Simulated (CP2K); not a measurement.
# BHClOF (SMILES OB(F)Cl) at PM6

Aim: the energy difference between two shapes of BHClOF at PM6, from 2 runs. 

Program for the calculation: CP2K 2026.2.

## Step 1: The structure to begin with

BHClOF: 5 atoms, total charge 0, spin state singlet. SMILES: `OB(F)Cl`. The coordinates come from a GFN2-xTB relaxation. This is one conformer, not always the lowest.

Bond lengths: O1–B2 1.323 Å, B2–F3 1.321 Å, B2–Cl4 1.738 Å, O1–H5 0.957 Å. Angles: O1–B2–F3 117.9°, O1–B2–Cl4 124.4°, F3–B2–Cl4 117.7°, B2–O1–H5 119.7°.

## Step 2: The energy at PM6

molecule.xyz

```xyz
5

O      0.519210     0.851240     0.304790
B      0.036200    -0.362090     0.090820
F      0.592560    -1.371910     0.736540
Cl    -1.281700    -0.719180    -0.984730
H      0.133730     1.601930    -0.147420
```

molecule.inp

```
&GLOBAL
 PROJECT_NAME molecule
 RUN_TYPE ENERGY
 PRINT_LEVEL MEDIUM
&END

&FORCE_EVAL
 METHOD QS
 &DFT
  &QS
   METHOD PM6
   EPS_DEFAULT 1.0E-10
   &SE
    &COULOMB
     CUTOFF [angstrom] 50
     RC_RANGE [angstrom] 0
    &END
    &EXCHANGE
     CUTOFF [angstrom] 50
     RC_RANGE [angstrom] 0
    &END
   &END
  &END
  &POISSON
   PERIODIC NONE
   POISSON_SOLVER ANALYTIC
  &END
  &SCF
   SCF_GUESS ATOMIC
   EPS_SCF 1.0E-07
   MAX_SCF 40
   &OT
    MINIMIZER DIIS
    PRECONDITIONER FULL_SINGLE_INVERSE
   &END
   &OUTER_SCF
    EPS_SCF 1.0E-07
    MAX_SCF 8
   &END
  &END
  &PRINT
   &MOMENTS
    PERIODIC F
    REFERENCE COM
    MAX_MOMENT 1
   &END
   &MO_CUBES
    NLUMO 5
    NHOMO -1
    WRITE_CUBE F
   &END
   &HIRSHFELD OFF
   &END
  &END
 &END
 &SUBSYS
  &CELL
   ABC 11.9 13 11.7
   PERIODIC NONE
  &END
  &TOPOLOGY
   COORD_FILE_NAME molecule.xyz
   COORD_FILE_FORMAT XYZ
   &CENTER_COORDINATES
   &END
  &END
 &END
&END
```

The run is started by

```
$ OMP_NUM_THREADS=1 cp2k.psmp -i molecule.inp -o molecule.out
```

The program printed:

```text
CP2K| version string:                                       CP2K version 2026.2
[...]
 GLOBAL| Method name                                                        CP2K
[...]
 GLOBAL| Run type                                                         ENERGY
[...]
                             - Atoms:                                          5
[...]
                             - Spherical basis functions:                     22
[...]
 Number of electrons:                                                         24
[...]
     1 OT DIIS     0.80E-01    0.0     0.28887882       -36.9220351200 -3.69E+01
[...]
    10 OT DIIS     0.80E-01    0.0     0.00000010       -40.0753117995 -3.19E-12
  *** SCF run converged in    10 steps ***
  Core-core repulsion energy [eV]:                           1259.63312001327563
  Core Hamiltonian energy [eV]:                             -1813.37744034973866
  Two-electron integral energy [eV]:                        -1073.52074442296521
  Electronic energy [eV]:                                   -2350.13781256122138
  Total energy [eV]:                                        -1090.50469254794575
  Atomic reference energy [eV]:                              1081.78068048537443
  Heat of formation [kcal/mol]:                              -201.18051339448320
[...]
 SE_DIPOLE| Moment [Debye]          0.38159787      -2.19326535       0.68235226
 SE_DIPOLE| Derivative [a.u.]       0.00000000       0.00000000       0.00000000
 *** WARNING in qs_scf_post_se.F:140 :: Printing of MO cube files not ***
 *** implemented for Semi-Empirical method.                           ***
 ENERGY| Total FORCE_EVAL ( QS ) energy [hartree]            -40.075311799520996
[...]
```

It took 0.48 s on 1 thread of Arm Neoverse V2, shared host.

## Step 3: The distorted shape

molecule.xyz

```xyz
5

O      0.576044     0.852856     0.315260
B      0.018348    -0.381982     0.049007
F      0.549528    -1.407768     0.773293
Cl    -1.326160    -0.727555    -1.032803
H      0.096845     1.620981    -0.229640
```

molecule.inp

```
&GLOBAL
   PROJECT molecule
   RUN_TYPE ENERGY
   PRINT_LEVEL MEDIUM
&END GLOBAL
&FORCE_EVAL
   METHOD Quickstep
   &DFT
      CHARGE 0
      MULTIPLICITY 1
      &QS
         METHOD PM6
         EPS_DEFAULT 1.0E-10
         &SE
            &COULOMB
               CUTOFF [angstrom] 50
               RC_RANGE [angstrom] 0
            &END COULOMB
            &EXCHANGE
               CUTOFF [angstrom] 50
               RC_RANGE [angstrom] 0
            &END EXCHANGE
         &END SE
      &END QS
      &POISSON
         PERIODIC NONE
         POISSON_SOLVER ANALYTIC
      &END POISSON
      &SCF
         SCF_GUESS ATOMIC
         EPS_SCF 1.0E-07
         MAX_SCF 40
         &OT ON
            MINIMIZER DIIS
            PRECONDITIONER FULL_SINGLE_INVERSE
         &END OT
         &OUTER_SCF
            EPS_SCF 1.0E-07
            MAX_SCF 8
         &END OUTER_SCF
      &END SCF
      &PRINT
         &MOMENTS
            PERIODIC F
            REFERENCE COM
            MAX_MOMENT 1
         &END MOMENTS
         &MO_CUBES
            NLUMO 5
            NHOMO -1
            WRITE_CUBE F
         &END MO_CUBES
         &HIRSHFELD OFF
         &END HIRSHFELD
      &END PRINT
   &END DFT
   &SUBSYS
      &CELL
         ABC [angstrom] 11.9 13 11.8
         PERIODIC NONE
      &END CELL
      &TOPOLOGY
         COORD_FILE_NAME molecule.xyz
         COORD_FILE_FORMAT XYZ
         &CENTER_COORDINATES
         &END CENTER_COORDINATES
      &END TOPOLOGY
   &END SUBSYS
&END FORCE_EVAL
```

The run is started by

```
$ OMP_NUM_THREADS=1 cp2k.psmp -i molecule.inp > molecule.out 2>&1
```

The program printed:

```text
CP2K| version string:                                       CP2K version 2026.2
[...]
 GLOBAL| Method name                                                        CP2K
[...]
 GLOBAL| Run type                                                         ENERGY
[...]
                             - Atoms:                                          5
[...]
                             - Spherical basis functions:                     22
[...]
 Number of electrons:                                                         24
[...]
     1 OT DIIS     0.80E-01    0.0     0.28141585       -37.0860002709 -3.71E+01
[...]
    11 OT DIIS     0.80E-01    0.0     0.00000005       -40.0708594263 -5.90E-13
  *** SCF run converged in    11 steps ***
  Core-core repulsion energy [eV]:                           1232.00167376127638
  Core Hamiltonian energy [eV]:                             -1810.83982840291037
  Two-electron integral energy [eV]:                        -1023.09076533774066
  Electronic energy [eV]:                                   -2322.38521107178076
  Total energy [eV]:                                        -1090.38353731050438
  Atomic reference energy [eV]:                              1081.78068048537443
  Heat of formation [kcal/mol]:                              -198.38660702502366
[...]
 SE_DIPOLE| Moment [Debye]          0.61655087      -2.21352841       1.07525327
 SE_DIPOLE| Derivative [a.u.]       0.00000000       0.00000000       0.00000000
 *** WARNING in qs_scf_post_se.F:140 :: Printing of MO cube files not ***
 *** implemented for Semi-Empirical method.                           ***
 ENERGY| Total FORCE_EVAL ( QS ) energy [hartree]            -40.070859426276037
[...]
```

Wall time 0.46 s (1 thread of Arm Neoverse V2, shared host).

## Step 4: Results

Level: PM6.

| quantity | value |
| --- | --- |
| first shape: total energy | -40.07531 Eh |
| first shape: dipole moment | 2.33 D |
| first shape: heat of formation | -201.2 kcal/mol |
| distorted shape: total energy | -40.07086 Eh |
| distorted shape: dipole moment | 2.54 D |
| distorted shape: heat of formation | -198.4 kcal/mol |
| energy change with the atoms displaced | 0.121 eV |

**Reading.** With the atoms displaced the energy rises by 0.12 eV (11.7 kJ/mol). The first shape isn't relaxed at this level, so the change isn't measured from a minimum. Mulliken charges (first shape) run from -0.50 on O1 to +0.59 on B2. Mulliken charges (distorted shape) run from -0.50 on O1 to +0.59 on B2.
